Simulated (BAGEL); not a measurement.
**HSe (SMILES [SeH]): UHF/STO-3G (density fitting with qzvpp-jkfit)**

What is the energy change on altering one bond length of HSe at UHF/STO-3G (density fitting with qzvpp-jkfit)? 

The results are computed with BAGEL 1.2.2.

15 further runs of the same task are left out: 2 that didn't finish, 13 set aside as unsound or not needed.

## (1) The system as given

HSe has 2 atoms, charge 0, and is taken as a doublet. As SMILES, `[SeH]`. Geometry: relaxed at PBE0-D4/def2-TZVP.

Bond lengths: Se1–H2 1.471 Å.

## (2) The energy at UHF/STO-3G (density fitting with qzvpp-jkfit)

Contents of input.json:

```json
{ "bagel": [

{
  "title": "molecule",
  "basis": "sto-3g",
  "df_basis": "qzvpp-jkfit",
  "angstrom": true,
  "geometry": [
    { "atom": "Se", "xyz": [      -0.624700,       0.225700,      -0.315900 ] },
    { "atom": "H", "xyz": [       0.624700,      -0.225700,       0.315900 ] }
  ]
},

{ "title": "uhf", "nopen": 1 },

{ "title": "print", "file": "orbitals.molden", "orbitals": true }

]}
```

The run is started by

```bash
$ BAGEL_NUM_THREADS=1 BAGEL input.json > input.out
```

What it wrote:

```text
* using 1 threads per process

  ===============================================================
  ===============================================================

  *** Geometry ***

  { "atom" : "Se", "xyz" : [     -1.180512,      0.426511,     -0.596964 ] },
  { "atom" : "H", "xyz" : [      1.180512,     -0.426511,      0.596964 ] },

  Number of auxiliary basis functions:      284

  Since a DF basis is specified, we compute 2- and 3-index integrals:
    o Being stored without compression. Storage requirement is 0.001 GB

  Number of basis functions:       19
  Number of electrons      :       35

    * METHOD: MOLECULE                             0.08

  *** Open-shell HF ***

  === Nuclear Repulsion ===
    12.2308907978

      * DIIS with orbital gradients will be used.

  === UHF iteration (sto-3g) ===
      0      -2374.08903995          0.01380867           0.01
      1      -2374.09908495          0.00100518           0.01
      2      -2374.09925045          0.00008954           0.01
      3      -2374.09929864          0.00001287           0.01
      4      -2374.09932185          0.00000704           0.01
      5      -2374.09933469          0.00000375           0.01
      6      -2374.09933776          0.00000020           0.01
      7      -2374.09933777          0.00000004           0.01
      8      -2374.09933777          0.00000001           0.01
    * SCF iteration converged.

    * S^2 (UHF) is 0.7532

    * Permanent dipole moment:
           (   -0.364913,     0.131841,    -0.184530) a.u.

    * METHOD: UHF                                  0.20

    * METHOD: PRINT                                0.00

  ===============================================================
```

Wall time 0.43 s (1 thread of Arm Neoverse N1, shared host).

## (3) The distorted shape at the same level

Contents of job.json:

```json
{ "bagel" : [

{
  "title" : "molecule",
  "basis" : "sto-3g",
  "df_basis" : "qzvpp-jkfit",
  "angstrom" : true,
  "geometry" : [
    { "atom" : "Se", "xyz" : [   -0.812122,    0.293414,   -0.410676 ] },
    { "atom" : "H", "xyz" : [    0.624700,   -0.225700,    0.315900 ] }
  ]
},
{ "title" : "uhf", "nopen" : 1 },
{ "title" : "print", "file" : "orbitals.molden", "orbitals" : true }

]}
```

The run is started by

```bash
$ BAGEL_NUM_THREADS=1 BAGEL job.json > job.out
```

What it wrote:

```text
* using 1 threads per process

  ===============================================================
  ===============================================================

  *** Geometry ***

  { "atom" : "Se", "xyz" : [     -1.534688,      0.554472,     -0.776065 ] },
  { "atom" : "H", "xyz" : [      1.180512,     -0.426511,      0.596964 ] },

  Number of auxiliary basis functions:      284

  Since a DF basis is specified, we compute 2- and 3-index integrals:
    o Being stored without compression. Storage requirement is 0.001 GB

  Number of basis functions:       19
  Number of electrons      :       35

    * METHOD: MOLECULE                             0.08

  *** Open-shell HF ***

  === Nuclear Repulsion ===
    10.6354692212

      * DIIS with orbital gradients will be used.

  === UHF iteration (sto-3g) ===
      0      -2374.06257228          0.01578843           0.01
      1      -2374.07452525          0.00059324           0.01
      2      -2374.07473920          0.00011482           0.01
      3      -2374.07489241          0.00001734           0.01
      4      -2374.07498831          0.00001447           0.01
      5      -2374.07512951          0.00001184           0.01
      6      -2374.07524285          0.00001385           0.01
      7      -2374.07524278          0.00001493           0.02
      8      -2374.07524057          0.00000389           0.01
      9      -2374.07524161          0.00000049           0.01
     10      -2374.07524314          0.00000019           0.01
     11      -2374.07524314          0.00000001           0.01
     12      -2374.07524314          0.00000000           0.01
    * SCF iteration converged.

    * S^2 (UHF) is 0.7677

    * Permanent dipole moment:
           (   -0.331939,     0.119927,    -0.167856) a.u.

    * METHOD: UHF                                  0.25

    * METHOD: PRINT                                0.00

  ===============================================================
```

Run time: 0.47 s. Hardware: 1 thread of Arm Neoverse N1, shared host.

## (4) Summary of results

At UHF/STO-3G (density fitting with qzvpp-jkfit):

| quantity | value |
| --- | --- |
| first shape: total energy | -2374.09934 Eh |
| first shape: dipole moment | 1.09 D |
| first shape: ⟨S²⟩ | 0.753 |
| distorted shape: total energy | -2374.07524 Eh |
| distorted shape: dipole moment | 0.99 D |
| distorted shape: ⟨S²⟩ | 0.768 |
| energy change with the Se1–H2 bond stretched from 1.471 to 1.692 Å | 0.656 eV |

What this shows: With the Se1–H2 bond stretched from 1.471 to 1.692 Å the energy rises by 0.66 eV (63.3 kJ/mol). The first shape isn't relaxed at this level, so the change isn't measured from a minimum. The minimal basis adds a large error of its own.
